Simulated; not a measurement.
# Te3Pb5Se2: further runs on a relaxed guess, part 2 of 2

Aim: for this structure of Te3Pb5Se2, compute bands, density of states and charges and locate the band edges and the effective masses.

DFT PBE, scalar-relativistic, plane waves, PAW. The steps go on from the part before.

**3. Seeking the band edges over the whole zone**

Input file input.yaml:

```yaml
crystal:
  lattice:
    - [-2.2799384635, 2.2799384635, 16.0489956669]
    - [2.2799384635, -2.2799384635, 16.0489956669]
    - [2.2799384635, 2.2799384635, -16.0489956669]
  atoms:
    - { symbol: Te, position: [0.398146886, 0.398146886, 0.0] }
    - { symbol: Te, position: [0.0, 0.0, 0.0] }
    - { symbol: Te, position: [0.601853114, 0.601853114, 0.0] }
    - { symbol: Pb, position: [0.7035432918, 0.7035432918, 0.0] }
    - { symbol: Pb, position: [0.2964567082, 0.2964567082, 0.0] }
    - { symbol: Pb, position: [0.8963271204, 0.8963271204, 0.0] }
    - { symbol: Pb, position: [0.5, 0.5, 0.0] }
    - { symbol: Pb, position: [0.1036728796, 0.1036728796, 0.0] }
    - { symbol: Se, position: [0.7989928887, 0.7989928887, 0.0] }
    - { symbol: Se, position: [0.2010071113, 0.2010071113, 0.0] }
basis:
  ecutwfc: 420
kpoints:
  mp_grid: { grid: [12, 12, 12] }
  band_path: { path: [VBM, CBM], npoints: 2 }
hamiltonian:
  xc: pbe
scf:
  occupations: { method: gaussian, width: 0.02 }
output:
  forces: false
  stress: false
  eigenvalues: true
checkpoint:
  read: start.run
  write: ck
  compress: false
  write_wavefunctions: false
  write_every: 100000
```

Started as:

```console
dft run input.yaml --threads 4 --pin off --max-ram 8192MiB --backend cpu --events-out ev --progress --plain --runs-dir out
```

Standard output (excerpt; [...] marks lines left out):

```text
[...]
SCF converged after 3 iterations
Free energy (F): -91414.611358 eV
[...]
E sigma→0 (E₀):  -91414.611358 eV
Fermi energy:    8.326064 eV
[...]
--- Band table (eV; the first three rows and the last of 163) ---
[...]
```

Wall time 94 s (4 threads of Arm Neoverse V1, shared host); peak memory 3 GiB.

start.run is the saved state of the run that this one goes on from.

**4. Eigenvalues a small step from each edge**

input.yaml: that of step 3 with these lines changed.

```diff
@@ -20,3 +20,2 @@
   mp_grid: { grid: [12, 12, 12] }
-  band_path: { path: [VBM, CBM], npoints: 2 }
 hamiltonian:
@@ -29,2 +28,35 @@
   eigenvalues: true
+  eigenstates:
+    kpoints:
+      - [0.0, 0.5, 0.0]
+      - [-0.00725727, 0.50725727, 0.00725727]
+      - [0.00725727, 0.49274273, -0.00725727]
+      - [0.00725727, 0.49274273, 0.00725727]
+      - [-0.00725727, 0.50725727, -0.00725727]
+      - [0.05108554, 0.55108554, -0.05108554]
+      - [-0.05108554, 0.44891446, 0.05108554]
+      - [0.0, 0.5, 0.010263329]
+      - [0.0, 0.5, -0.010263329]
+      - [0.030991267, 0.541254596, -0.030991267]
+      - [-0.030991267, 0.458745404, 0.030991267]
+      - [0.041254596, 0.530991267, -0.030991267]
+      - [-0.041254596, 0.469008733, 0.030991267]
+      - [0.02949425, 0.52949425, -0.021114277]
+      - [-0.02949425, 0.47050575, 0.021114277]
+      - [0.0, 0.5, 0.0]
+      - [-0.00725727, 0.50725727, 0.00725727]
+      - [0.00725727, 0.49274273, -0.00725727]
+      - [0.00725727, 0.49274273, 0.00725727]
+      - [-0.00725727, 0.50725727, -0.00725727]
+      - [0.05108554, 0.55108554, -0.05108554]
+      - [-0.05108554, 0.44891446, 0.05108554]
+      - [0.0, 0.5, 0.010263329]
+      - [0.0, 0.5, -0.010263329]
+      - [0.030991267, 0.541254596, -0.030991267]
+      - [-0.030991267, 0.458745404, 0.030991267]
+      - [0.041254596, 0.530991267, -0.030991267]
+      - [-0.041254596, 0.469008733, 0.030991267]
+      - [0.02949425, 0.52949425, -0.021114277]
+      - [-0.02949425, 0.47050575, 0.021114277]
+    e_range: [-2.0391, 2.0391]
 checkpoint:
```

Started as:

```console
dft run input.yaml --threads 4 --pin off --max-ram 8192MiB --backend cpu --events-out ev --progress --plain --runs-dir out
```

Standard output (excerpt; [...] marks lines left out):

```text
Warning: checkpoint.read: basis.xc_grid differs: saved 2, current 1 (points along each axis for each point of the dense box; where the key is left out runs that use forces, runs that use the stress, dielectric runs by a finite field, finite-displacement phonons, runs of [...]
Warning: RAYON_NUM_THREADS=4 ignored (pool sized by the plan → 4); use --threads N
[...]
[... 5 set-up lines as earlier in the session ...]
[...]
Crystal: 10 atoms, lattice volume = 333.698 Å³
Basis set: ecut = 420 eV, 6517 PW (Γ), FFT grids on a1+a3, a2+a3, a3
Bands: 90, of which v1, the nominal top of the filled ones, is band 75 counted from 1 (74 counted from 0)
[... 2 set-up lines as earlier in the session ...]
k-points: 163 of 1728
[...]
SCF iter   1: F=—  HF=-91414.611272 eV  |F-HF|=—  |Δ(HF+E_count)|=         —  Δρ=3.48e-6  dr2=8.42e-8  ethr=1.77e-7  ⟨swp⟩=4.0  Hψ=103523  notcnv=0
[...]
SCF iter   3: F=-91414.611358 eV  HF=-91414.611358 eV  |F-HF|=5.70e-9  |Δ(HF+E_count)|=   8.53e-9  Δρ=9.24e-7  dr2=3.64e-9  ethr=8.07e-12  ⟨swp⟩=1.6  Hψ=40751  notcnv=0
[...]
NSCF: frozen V_eff on 30 k-points
SCF converged after 3 iterations
Free energy (F): -91414.611358 eV
[...]
E sigma→0 (E₀):  -91414.611358 eV
Fermi energy:    8.326064 eV
[...]
--- Band table (eV; the first three rows and the last of 163) ---
[...]
```

Run time: 76 s. Hardware: 4 threads of Arm Neoverse V1, shared host; peak memory 3 GiB.

The search puts the valence top at k = (0.000, 0.500, 0.000) and the conduction bottom at (0.000, 0.500, 0.000), 0.54 eV apart.

Curvature masses (electron masses; step 0.02 1/Å; n/a where the band is flat or the point is no extremum):

```
 carrier  band     x     y     z  [110]  [101]  [011]  [111]
    hole    75  0.22  0.10  0.15   0.14   0.39   0.12   0.20
electron    76  0.20  0.14  0.14   0.17   0.25   0.14   0.20
```

Spin-orbit coupling is left out. With atoms this heavy it can split or remix the bands at the edges, so these masses can change.

**5. Outcome**

This closing draws on all 2 parts.

| quantity | value |
| --- | --- |
| gap | 0.54 eV, direct on the path |
| Bader charges | Te -0.70, Pb +0.70 to +0.87, Se -0.89 e |
| gap over the zone | 0.54 eV, direct |
| valence top, conduction bottom (fractional k) | (0.000, 0.500, 0.000), (0.000, 0.500, 0.000) |
| hole masses | 0.10 to 0.39 m0 along the directions sampled |
| electron masses | 0.14 to 0.25 m0 along the directions sampled |

It has a gap of 0.54 eV, with the valence top at N and the conduction bottom at N on the path. Of the projected weight, the top eV of the valence band is Te 5p (58 %) and Se 4p (20 %), and the lowest eV of the conduction band Pb 6p (79 %). By Bader's charges (0.9 e at most) the bonding is polar. The curvatures give 0.14 to 0.25 m0 for electrons and 0.10 to 0.39 m0 for holes. These cover the sampled directions only. Spin-orbit coupling is left out, which matters for the bands of Pb, Te.
